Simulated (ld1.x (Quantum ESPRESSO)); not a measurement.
# A PAW potential for tin, from input to tests, part 2 of 2

Task: generate the file, and judge it by its errors in other configurations, its logarithmic derivatives, its ghosts and its cutoff.

ld1.x (Quantum ESPRESSO) 7.5; PBE, scalar-relativistic. The steps go on from the part before.

## 3. Transferability test

Contents of Sn.test.in:

```
 &input
   title='Sn', zed=50., rel=1, dft='PBE', iswitch=2,
   config='[Kr] 4d10 5s2 5p2'
 /
 &test
   file_pseudo='Sn.UPF', nconf=8,
   configts(1)='4d10 5s2 5p2',
   configts(2)='4d10 5s2 5p1',
   configts(3)='4d10 5s2 5p0',
   configts(4)='4d10 5s1 5p0',
   configts(5)='4d10 5s2 5p2.3',
   configts(6)='4d10 5s0 5p4',
   configts(7)='4d9 5s2 5p3',
   configts(8)='4d10 5s2 5p1.5'
 /
```

Launch:

```sh
$ ld1.x < Sn.test.in > Sn.test.out
```

Sn.test.out, the pseudopotential blocks:

```text
     ---------------------- Testing the pseudopotential ----------------------

     Sn
     scalar relativistic calculation

     atomic number is 50.00   valence charge is 14.00
     dft =SLA  PW   PBX  PBC   lsd =0 sic =0 latt =0  beta=0.20 tr2=1.0E-14
     mesh =1243 r(mesh) = 100.78374 xmin = -7.00 dx = 0.01250

     n l     nl             e AE (Ry)        e PS (Ry)    De AE-PS (Ry)
     3 2     4D   1(10.00)       -1.89914       -1.89914        0.00000
     1 0     5S   1( 2.00)       -0.77532       -0.77533        0.00000
     2 1     5P   1( 2.00)       -0.27151       -0.27151        0.00000

     eps = 2.2E-18  iter =  4

     Etot =  -12354.410875 Ry,   -6177.205437 Ha, -168090.323077 eV
     Etotps =  -441.783076 Ry,    -220.891538 Ha,   -6010.764956 eV

     Ekin =     256.116741 Ry,     128.058371 Ha,    3484.645787 eV
     Encl =    -489.161374 Ry,    -244.580687 Ha,   -6655.379540 eV
     Ehrt =     120.793140 Ry,      60.396570 Ha,    1643.474399 eV
     Ecxc =    -329.531584 Ry,    -164.765792 Ha,   -4483.505602 eV
     (Ecc =     -23.385813 Ry,     -11.692907 Ha,    -318.180201 eV)

     ---------------------- End of pseudopotential test ----------------------

     ---------------------- Testing the pseudopotential ----------------------

     Sn
     scalar relativistic calculation

     atomic number is 50.00   valence charge is 14.00
     dft =SLA  PW   PBX  PBC   lsd =0 sic =0 latt =0  beta=0.20 tr2=1.0E-14
     mesh =1243 r(mesh) = 100.78374 xmin = -7.00 dx = 0.01250

     n l     nl             e AE (Ry)        e PS (Ry)    De AE-PS (Ry)
     3 2     4D   1(10.00)       -2.48469       -2.48526        0.00057
     1 0     5S   1( 2.00)       -1.30909       -1.30854       -0.00055
     2 1     5P   1( 1.00)       -0.75374       -0.75325       -0.00049

     eps = 1.8E-15  iter = 12

     Etot =  -12353.905608 Ry,   -6176.952804 Ha, -168083.448573 eV
     Etotps =  -441.277985 Ry,    -220.638993 Ha,   -6003.892850 eV
     dEtot_ae =       0.505267 Ry
     dEtot_ps =       0.505090 Ry,   Delta E=       0.000176 Ry

     Ekin =     255.483671 Ry,     127.741835 Ha,    3476.032422 eV
     Encl =    -480.665198 Ry,    -240.332599 Ha,   -6539.783185 eV
     Ehrt =     113.024014 Ry,      56.512007 Ha,    1537.770052 eV
     Ecxc =    -329.120472 Ry,    -164.560236 Ha,   -4477.912138 eV
     (Ecc =     -23.385813 Ry,     -11.692907 Ha,    -318.180201 eV)

     ---------------------- End of pseudopotential test ----------------------

     ---------------------- Testing the pseudopotential ----------------------

     Sn
     scalar relativistic calculation

     atomic number is 50.00   valence charge is 14.00
     dft =SLA  PW   PBX  PBC   lsd =0 sic =0 latt =0  beta=0.20 tr2=1.0E-14
     mesh =1243 r(mesh) = 100.78374 xmin = -7.00 dx = 0.01250

     n l     nl             e AE (Ry)        e PS (Ry)    De AE-PS (Ry)
     3 2     4D   1(10.00)       -3.17575       -3.17971        0.00396
     1 0     5S   1( 2.00)       -1.91763       -1.91772        0.00008
     2 1     5P   1( 0.00)       -1.30765       -1.30786        0.00021

     eps = 1.7E-15  iter = 11

     Etot =  -12352.880119 Ry,   -6176.440059 Ha, -168069.496083 eV
     Etotps =  -440.252578 Ry,    -220.126289 Ha,   -5989.941476 eV
     dEtot_ae =       1.530756 Ry
     dEtot_ps =       1.530498 Ry,   Delta E=       0.000258 Ry

     Ekin =     254.084853 Ry,     127.042426 Ha,    3457.000534 eV
     Encl =    -470.148428 Ry,    -235.074214 Ha,   -6396.695239 eV
     Ehrt =     104.444723 Ry,      52.222362 Ha,    1421.042850 eV
     Ecxc =    -328.633726 Ry,    -164.316863 Ha,   -4471.289621 eV
     (Ecc =     -23.385813 Ry,     -11.692907 Ha,    -318.180201 eV)

     ---------------------- End of pseudopotential test ----------------------

     ---------------------- Testing the pseudopotential ----------------------

     Sn
     scalar relativistic calculation

     atomic number is 50.00   valence charge is 14.00
     dft =SLA  PW   PBX  PBC   lsd =0 sic =0 latt =0  beta=0.20 tr2=1.0E-14
     mesh =1243 r(mesh) = 100.78374 xmin = -7.00 dx = 0.01250

     n l     nl             e AE (Ry)        e PS (Ry)    De AE-PS (Ry)
     3 2     4D   1(10.00)       -4.04706       -4.05345        0.00638  !
     1 0     5S   1( 1.00)       -2.64311       -2.64382        0.00071
     2 1     5P   1( 0.00)       -1.96962       -1.97251        0.00289

     eps = 2.3E-15  iter = 10

     Etot =  -12350.603760 Ry,   -6175.301880 Ha, -168038.524645 eV
     Etotps =  -437.975447 Ry,    -218.987723 Ha,   -5958.959525 eV
     dEtot_ae =       3.807115 Ry
     dEtot_ps =       3.807629 Ry,   Delta E=      -0.000514 Ry

     Ekin =     251.455672 Ry,     125.727836 Ha,    3421.228703 eV
     Encl =    -455.886333 Ry,    -227.943167 Ha,   -6202.649546 eV
     Ehrt =      94.434412 Ry,      47.217206 Ha,    1284.845631 eV
     Ecxc =    -327.979198 Ry,    -163.989599 Ha,   -4462.384313 eV
     (Ecc =     -23.385813 Ry,     -11.692907 Ha,    -318.180201 eV)

     ---------------------- End of pseudopotential test ----------------------

     ---------------------- Testing the pseudopotential ----------------------

     Sn
     scalar relativistic calculation

     atomic number is 50.00   valence charge is 14.00
     dft =SLA  PW   PBX  PBC   lsd =0 sic =0 latt =0  beta=0.20 tr2=1.0E-14
     mesh =1243 r(mesh) = 100.78374 xmin = -7.00 dx = 0.01250

     n l     nl             e AE (Ry)        e PS (Ry)    De AE-PS (Ry)
     3 2     4D   1(10.00)       -1.75141       -1.75143        0.00003
     1 0     5S   1( 2.00)       -0.63645       -0.63661        0.00016
     2 1     5P   1( 2.30)       -0.14657       -0.14670        0.00013

     eps = 7.8E-15  iter = 10

     Etot =  -12354.473285 Ry,   -6177.236643 Ha, -168091.172217 eV
     Etotps =  -441.845522 Ry,    -220.922761 Ha,   -6011.614575 eV
     dEtot_ae =      -0.062411 Ry
     dEtot_ps =      -0.062446 Ry,   Delta E=       0.000035 Ry

     Ekin =     256.186722 Ry,     128.093361 Ha,    3485.597925 eV
     Encl =    -491.246918 Ry,    -245.623459 Ha,   -6683.754820 eV
     Ehrt =     122.846828 Ry,      61.423414 Ha,    1671.416248 eV
     Ecxc =    -329.632154 Ry,    -164.816077 Ha,   -4484.873928 eV
     (Ecc =     -23.385813 Ry,     -11.692907 Ha,    -318.180201 eV)

     ---------------------- End of pseudopotential test ----------------------

     ---------------------- Testing the pseudopotential ----------------------

     Sn
     scalar relativistic calculation

     atomic number is 50.00   valence charge is 14.00
     dft =SLA  PW   PBX  PBC   lsd =0 sic =0 latt =0  beta=0.20 tr2=1.0E-14
     mesh =1243 r(mesh) = 100.78374 xmin = -7.00 dx = 0.01250

     n l     nl             e AE (Ry)        e PS (Ry)    De AE-PS (Ry)
     3 2     4D   1(10.00)       -2.10929       -2.10601       -0.00328
     1 0     5S   1( 0.00)       -0.89659       -0.89556       -0.00103
     2 1     5P   1( 4.00)       -0.35892       -0.35835       -0.00057

     eps = 6.3E-15  iter = 12

     Etot =  -12353.368240 Ry,   -6176.684120 Ha, -168076.137310 eV
     Etotps =  -440.740803 Ry,    -220.370402 Ha,   -5996.584113 eV
     dEtot_ae =       1.042635 Ry
     dEtot_ps =       1.042273 Ry,   Delta E=       0.000362 Ry

     Ekin =     255.383302 Ry,     127.691651 Ha,    3474.666838 eV
     Encl =    -485.073055 Ry,    -242.536528 Ha,   -6599.755135 eV
     Ehrt =     118.276553 Ry,      59.138276 Ha,    1609.234478 eV
     Ecxc =    -329.327602 Ry,    -164.663801 Ha,   -4480.730294 eV
     (Ecc =     -23.385813 Ry,     -11.692907 Ha,    -318.180201 eV)

     ---------------------- End of pseudopotential test ----------------------

     ---------------------- Testing the pseudopotential ----------------------

     Sn
     scalar relativistic calculation

     atomic number is 50.00   valence charge is 14.00
     dft =SLA  PW   PBX  PBC   lsd =0 sic =0 latt =0  beta=0.20 tr2=1.0E-14
     mesh =1243 r(mesh) = 100.78374 xmin = -7.00 dx = 0.01250

     n l     nl             e AE (Ry)        e PS (Ry)    De AE-PS (Ry)
     3 2     4D   1( 9.00)       -2.32176       -2.33184        0.01008  !
     1 0     5S   1( 2.00)       -0.91758       -0.91744       -0.00013
     2 1     5P   1( 3.00)       -0.35217       -0.35275        0.00058

     eps = 1.8E-15  iter = 16

     Etot =  -12352.612679 Ry,   -6176.306339 Ha, -168065.857372 eV
     Etotps =  -439.980039 Ry,    -219.990020 Ha,   -5986.233394 eV
     dEtot_ae =       1.798196 Ry
     dEtot_ps =       1.803037 Ry,   Delta E=      -0.004840 Ry

     Ekin =     250.907022 Ry,     125.453511 Ha,    3413.763944 eV
     Encl =    -478.346996 Ry,    -239.173498 Ha,   -6508.242433 eV
     Ehrt =     116.105989 Ry,      58.052995 Ha,    1579.702459 eV
     Ecxc =    -328.646055 Ry,    -164.323027 Ha,   -4471.457364 eV
     (Ecc =     -23.385813 Ry,     -11.692907 Ha,    -318.180201 eV)

     ---------------------- End of pseudopotential test ----------------------

     ---------------------- Testing the pseudopotential ----------------------

     Sn
     scalar relativistic calculation

     atomic number is 50.00   valence charge is 14.00
     dft =SLA  PW   PBX  PBC   lsd =0 sic =0 latt =0  beta=0.20 tr2=1.0E-14
     mesh =1243 r(mesh) = 100.78374 xmin = -7.00 dx = 0.01250

     n l     nl             e AE (Ry)        e PS (Ry)    De AE-PS (Ry)
     3 2     4D   1(10.00)       -2.17631       -2.17640        0.00009
     1 0     5S   1( 2.00)       -1.03071       -1.03039       -0.00032
     2 1     5P   1( 1.50)       -0.50178       -0.50149       -0.00029

     eps = 5.7E-15  iter = 11

     Etot =  -12354.218616 Ry,   -6177.109308 Ha, -168087.707269 eV
     Etotps =  -441.590852 Ry,    -220.795426 Ha,   -6008.149616 eV
     dEtot_ae =       0.192258 Ry
     dEtot_ps =       0.192224 Ry,   Delta E=       0.000034 Ry

     Ekin =     255.883438 Ry,     127.941719 Ha,    3481.471527 eV
     Encl =    -485.185511 Ry,    -242.592755 Ha,   -6601.285164 eV
     Ehrt =     117.049429 Ry,      58.524715 Ha,    1592.538612 eV
     Ecxc =    -329.338208 Ry,    -164.669104 Ha,   -4480.874590 eV
     (Ecc =     -23.385813 Ry,     -11.692907 Ha,    -318.180201 eV)

     ---------------------- End of pseudopotential test ----------------------
```

The tests as a table, with energies relative to 4d10 5s2 5p2.

| valence configuration | charge | ΔE all-electron (eV) | error AE − PS (meV) |
| --- | --- | --- | --- |
| 4d10 5s2 5p1 | +1 | 6.875 | +2.4 |
| 4d10 5s2 5p0 | +2 | 20.827 | +3.5 |
| 4d10 5s1 5p0 | +3 | 51.798 | -7.0 |
| 4d10 5s2 5p2.3 | -0.3 | -0.849 | +0.5 |
| 4d10 5s0 5p4 | 0 | 14.186 | +4.9 |
| 4d9 5s2 5p3 | 0 | 24.466 | -66 |
| 4d10 5s2 5p1.5 | +0.5 | 2.616 | +0.5 |

## 4. Scattering by logarithmic derivatives

Taken from the files of the generation run. The phase is arctan(r·u′/u) with u = r·R, unwrapped, with energies in Ry. A pole is an energy at which the radial function vanishes at the test radius. The pseudo phase is shifted by a multiple of π to meet the all-electron one at the reference energy. Levels narrower than the energy grid can be missing from the poles. The last column is the largest difference on the grid between −1 and +1 Ry.

| channel | radius (bohr) | reference (Ry) | poles AE | poles PS | window around the reference with phases within 0.05 rad (Ry) | largest difference near zero (rad) |
| --- | --- | --- | --- | --- | --- | --- |
| s | 3.98 | -0.78 | -0.63, 2.35 | -0.63, 2.34, 4.28 | below 3.7 | 0.002 |
| p | 3.98 | -0.27 | 0.09, 3.14 | 0.08, 3.08 | below 1.0 | 0.024 |
| d | 3.98 | -1.90 | -1.88, 1.25, 4.62 | -1.88, 1.25, 4.64 | the whole range | 0.000 |

Phases (rad) along the scan:

```csv
E (Ry),p AE,p PS,s AE,s PS
-4.00,1.440,1.440,1.438,1.438
-3.52,1.431,1.431,1.427,1.427
-3.04,1.419,1.419,1.414,1.414
-2.56,1.403,1.403,1.397,1.397
-2.08,1.381,1.381,1.370,1.370
-1.60,1.346,1.346,1.321,1.321
-1.12,1.278,1.277,1.150,1.150
-0.64,1.027,1.024,-1.559,-1.559
-0.16,-1.304,-1.305,-1.810,-1.810
0.32,-1.679,-1.685,-2.078,-2.078
0.80,-1.876,-1.900,-3.487,-3.489
1.28,-2.588,-2.831,-4.434,-4.435
1.76,-4.279,-4.350,-4.617,-4.617
2.24,-4.564,-4.583,-4.698,-4.700
2.72,-4.661,-4.671,-4.756,-4.759
3.20,-4.719,-4.725,-4.816,-4.824
3.68,-4.768,-4.772,-4.909,-4.963
4.16,-4.826,-4.829,-5.189,-7.627
4.64,-4.930,-4.932,-7.004,-8.366
```

## 5. Cutoff and ghost test in a Bessel basis

This step uses the generator's waves and projectors in a separate script. Basis: spherical Bessel functions vanishing at 20 bohr, q² up to the cutoff; potential fixed at the reference.

All-electron valence levels (Ry): 5s -0.7753, 5p -0.2715, 4d -1.8991. The lowest levels of each channel (Ry) by cutoff; the last column sums, over occupied levels, occupation times the distance from the level at 400 Ry. A positive value at high cutoff is not a bound level.

```csv
cutoff (Ry),s #1,p #1,d #1,f #1,Σ f·Δε (mRy)
8,-0.7737,-0.2715,-0.0298,0.1045,18697.3
15,-0.7751,-0.2715,-0.4127,0.1045,14865.3
25,-0.7753,-0.2715,-1.2126,0.1045,6866.7
40,-0.7753,-0.2715,-1.8213,0.1045,778.8
60,-0.7753,-0.2715,-1.8976,0.1045,16.3
90,-0.7753,-0.2715,-1.8987,0.1045,4.6
120,-0.7753,-0.2715,-1.8991,0.1045,1.2
140,-0.7753,-0.2715,-1.8991,0.1045,0.7
180,-0.7753,-0.2715,-1.8992,0.1045,0.2
400,-0.7753,-0.2715,-1.8992,0.1045,0.0
```

The sum stays within 10 mRy from 90 Ry and within 1 mRy from 140 Ry. The sum leaves out empty levels, which can need more. Ghost test: no level below the all-electron spectrum of its channel (s, p, d, f tested).

## 6. What came out

What follows sums up all 2 parts.

| quantity | value |
| --- | --- |
| cutoffs for 10 and 1 mRy, occupied levels | 90 Ry and 140 Ry |
| bound ghosts | none found |
| largest test error (AE − PS) | -66 meV, for 4d9 5s2 5p3 |
| largest phase difference near zero energy, channels read | 0.024 rad |
| lowest eigenvalue of the overlap (Bessel basis) | 0.403 (s) |

What this shows: The worst unpolarised test, 4d9 5s2 5p3, is off by 66 meV on 24.5 eV; by total energies transferability rates as fair. It counts as hard, with 90 Ry needed at the looser tolerance. The slowest occupied level is 4d: taken alone it needs 90 Ry to come within 1 mRy, against 10 Ry for 5s. No bound ghost shows below the valence levels. Near zero energy the phases of the channels with partial waves agree within 0.024 rad.

The run behind this took 2.6 s on one thread of Arm Neoverse N1. The machine was shared with other jobs, which can slow a run.
